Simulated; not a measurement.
# Sr8Ti7FeO24 (Tausonite): the cost of one run

Method: DFT PBE, scalar-relativistic, plane waves, PAW.

3 further runs of the same task are left out: 1 that didn't finish, 2 set aside as unsound or not needed.

## 1. The starting structure

The structure is cubic, space group Pm-3m (No. 221). Conventional cell: a = 3.936 Å, b = 3.936 Å, c = 3.936 Å, α = 90.00°, β = 90.00°, γ = 90.00°. Sr (site symmetry m-3m) has 12 O at 2.78 Å as nearest neighbours. Ti (site symmetry m-3m) has 6 O at 1.97 Å as nearest neighbours. Around O (site symmetry 4/mmm) lie 2 Ti at 1.97 Å and 4 Sr at 2.78 Å.

Coordinates:

```cif
data_structure
_symmetry_space_group_name_H-M 'P 1'
_symmetry_Int_Tables_number 1
_cell_length_a 3.9364
_cell_length_b 3.9364
_cell_length_c 3.9364
_cell_angle_alpha 90.000
_cell_angle_beta 90.000
_cell_angle_gamma 90.000
_cell_volume 61.00
loop_
_atom_site_label
_atom_site_type_symbol
_atom_site_fract_x
_atom_site_fract_y
_atom_site_fract_z
_atom_site_occupancy
Sr1 Sr 0.50000 0.50000 0.50000 1
Ti1 Ti 0.00000 0.00000 0.00000 1
O1 O 0.50000 0.00000 0.00000 1
O2 O 0.00000 0.50000 0.00000 1
O3 O 0.00000 0.00000 0.50000 1
```

This cell was relaxed beforehand with the same method: volume 12.20 Å³/atom, gap on the mesh 1.84 eV.

The perfect supercell (rows 2 0 0; 0 0 -2; 0 2 0 in vectors of this cell) was computed beforehand with the same settings: E(σ→0) = -62036.0119 eV for 40 atoms, gap 2.55 eV on its own mesh.

## 2. The defect cell

The atom at (0.000, 0.000, 0.500) of the supercell is replaced. The other atoms start on their ideal sites. Its neighbours are 6 O at 1.97 Å.

## 3. Relaxation at the host's cell

Input file input.yaml:

```yaml
crystal:
  lattice:
    - [7.8728082293, 0.0, 0.0]
    - [0.0, 0.0, -7.8728082293]
    - [0.0, 7.8728082293, 0.0]
  atoms:
    - { symbol: Sr, position: [0.25, 0.25, 0.25] }
    - { symbol: Sr, position: [0.25, 0.75, 0.25] }
    - { symbol: Sr, position: [0.25, 0.25, 0.75] }
    - { symbol: Sr, position: [0.25, 0.75, 0.75] }
    - { symbol: Sr, position: [0.75, 0.25, 0.25] }
    - { symbol: Sr, position: [0.75, 0.75, 0.25] }
    - { symbol: Sr, position: [0.75, 0.25, 0.75] }
    - { symbol: Sr, position: [0.75, 0.75, 0.75] }
    - { symbol: Fe, position: [0.0, 0.0, 0.5], spin: 4.0 }
    - { symbol: Ti, position: [0.0, 0.5, 0.5] }
    - { symbol: Ti, position: [0.0, 0.0, 0.0] }
    - { symbol: Ti, position: [0.0, 0.5, 0.0] }
    - { symbol: Ti, position: [0.5, 0.0, 0.5] }
    - { symbol: Ti, position: [0.5, 0.5, 0.5] }
    - { symbol: Ti, position: [0.5, 0.0, 0.0] }
    - { symbol: Ti, position: [0.5, 0.5, 0.0] }
    - { symbol: O, position: [0.25, 0.5, 0.5] }
    - { symbol: O, position: [0.25, 1.0, 0.5] }
    - { symbol: O, position: [0.25, 0.5, 0.0] }
    - { symbol: O, position: [0.25, 1.0, 0.0] }
    - { symbol: O, position: [0.75, 0.5, 0.5] }
    - { symbol: O, position: [0.75, 1.0, 0.5] }
    - { symbol: O, position: [0.75, 0.5, 0.0] }
    - { symbol: O, position: [0.75, 1.0, 0.0] }
    - { symbol: O, position: [0.0, 0.5, 0.25] }
    - { symbol: O, position: [0.0, 1.0, 0.25] }
    - { symbol: O, position: [0.0, 0.5, 0.75] }
    - { symbol: O, position: [0.0, 1.0, 0.75] }
    - { symbol: O, position: [0.5, 0.5, 0.25] }
    - { symbol: O, position: [0.5, 1.0, 0.25] }
    - { symbol: O, position: [0.5, 0.5, 0.75] }
    - { symbol: O, position: [0.5, 1.0, 0.75] }
    - { symbol: O, position: [0.0, 0.25, 0.5] }
    - { symbol: O, position: [0.0, 0.75, 0.5] }
    - { symbol: O, position: [0.0, 0.25, 0.0] }
    - { symbol: O, position: [0.0, 0.75, 0.0] }
    - { symbol: O, position: [0.5, 0.25, 0.5] }
    - { symbol: O, position: [0.5, 0.75, 0.5] }
    - { symbol: O, position: [0.5, 0.25, 0.0] }
    - { symbol: O, position: [0.5, 0.75, 0.0] }
  host:
    lattice:
      - [3.9364041147, 0.0, 0.0]
      - [0.0, 3.9364041147, 0.0]
      - [0.0, 0.0, 3.9364041147]
    atoms:
      - { symbol: Sr, position: [0.5, 0.5, 0.5] }
      - { symbol: Ti, position: [0.0, 0.0, 0.0] }
      - { symbol: O, position: [0.5, 0.0, 0.0] }
      - { symbol: O, position: [0.0, 0.5, 0.0] }
      - { symbol: O, position: [0.0, 0.0, 0.5] }
basis:
  ecutwfc: 420
  xc_grid: 2
kpoints:
  mp_grid: { grid: [2, 2, 2], shift: [0.5, 0.5, 0.5] }
hamiltonian:
  xc: pbe
scf:
  occupations: { method: gaussian, width: 0.01 }
output:
  forces: true
  stress: false
  eigenvalues: true
  populations: true
  charged_corrections: { defect_position: [0.0, 0.0, 0.5] }
  write_density: true
  write_potential: true
  elf: true
  volumetric_format: npy
magnetization:
  spin_polarized: true
relax:
  adjacent_minimum: "off"
  f_tol: 0.025
  max_steps: 60
```

Started as:

```sh
> dft run input.yaml --threads 8 --pin off --max-ram 22528MiB --backend cpu --events-out ev --progress --plain --runs-dir out
```

**Question.** How long does this run take on 8 threads of AMD EPYC 7R43 (Zen 3), shared host, and how much memory does it need?

About 18 s, with a peak of 1.3 GiB.
